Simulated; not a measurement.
I need a polarisability from point charges of C2H5SSb, SMILES C=C[S][SbH2]. Use the Python package of the program (0.2.0). Settings (for the species named): CAM-B3LYP, def2-SVPD basis, multiplicity 1.

```xyz
9

C    -0.3993    1.4110   -1.0212
C     0.4247    0.8960   -0.1985
S     1.0869   -0.7166   -0.5571
Sb   -0.5613   -1.8480    0.7339
H    -0.7593    0.9307   -1.9514
H    -0.8583    2.4525   -0.8176
H     0.7625    1.4302    0.7026
H     0.3458   -3.3272    0.7900
H     0.0468   -1.2750    2.3022
```

The script, `field.py`:
```python
"""Response of C2H5SSb to a pair of distant point charges."""

import warnings

import dft
import numpy as np

GEOMETRY = """
C    -0.39930    1.41100   -1.02120
C     0.42470    0.89600   -0.19850
S     1.08690   -0.71660   -0.55710
Sb   -0.56130   -1.84800    0.73390
H    -0.75930    0.93070   -1.95140
H    -0.85830    2.45250   -0.81760
H     0.76250    1.43020    0.70260
H     0.34580   -3.32720    0.79000
H     0.04680   -1.27500    2.30220
"""

warnings.simplefilter("ignore", dft.DeckWarning)

system = dft.Crystal.molecule()
for line in GEOMETRY.strip().splitlines():
    symbol, *xyz = line.split()
    system = system.atom(symbol, [float(v) for v in xyz])

base = (
    system.calculation()
    .basis(gaussian="def2-SVPD")
    .functional("cam_b3lyp")
    .forces()
)
# charges +q and -q at -R and +R make a nearly even field 2 k q / R^2 at the centre
centre = np.mean([site.position_ang for site in system.cartesian_sites], axis=0)
field = 2 * 14.399645 * 2.0 / 40.0 ** 2


def dipole(axis, sign):
    arm = 40.0 * np.eye(3)[axis]
    pair = [{"charge": sign * 2.0, "position_ang": (centre - arm).tolist()}, {"charge": -sign * 2.0, "position_ang": (centre + arm).tolist()}]
    deck = base.input().set(dft.key.basis.gaussian.point_charges, pair)
    return np.array(dft.Session.from_dict(deck).plan().execute().report["charge_distribution"]["dipole_moment_e_ang"])


print(f"field {field:.4f} V/A")
alpha = np.array([(dipole(axis, 1) - dipole(axis, -1)) / (2 * field) * 14.399645 for axis in range(3)])
print("polarisability tensor (A^3)")
print(np.array2string(alpha, precision=3, suppress_small=True))
print(f"mean {np.trace(alpha) / 3:.3f} A^3 = {np.trace(alpha) / 3 / 0.14818471:.2f} bohr^3")
```

```console
$ python field.py
field 0.0360 V/A
polarisability tensor (A^3)
[[12.047 -0.102 -0.268]
 [-0.113 15.684 -2.159]
 [-0.261 -2.143 12.861]]
mean 13.531 A^3 = 91.31 bohr^3
```

What to keep in mind:
- The geometry is a force-field or estimated start, not a minimum of this method, and the basis set is short of its limit. The field of two point charges is only nearly even.
- def2 sets replace the cores of elements past krypton by effective core potentials.
- The whole script took 61 s on 1 thread of Arm Neoverse V1, on a shared host, peak memory 0.5 GiB.

(Lines on the test bed's own set-up are left out of the output.)
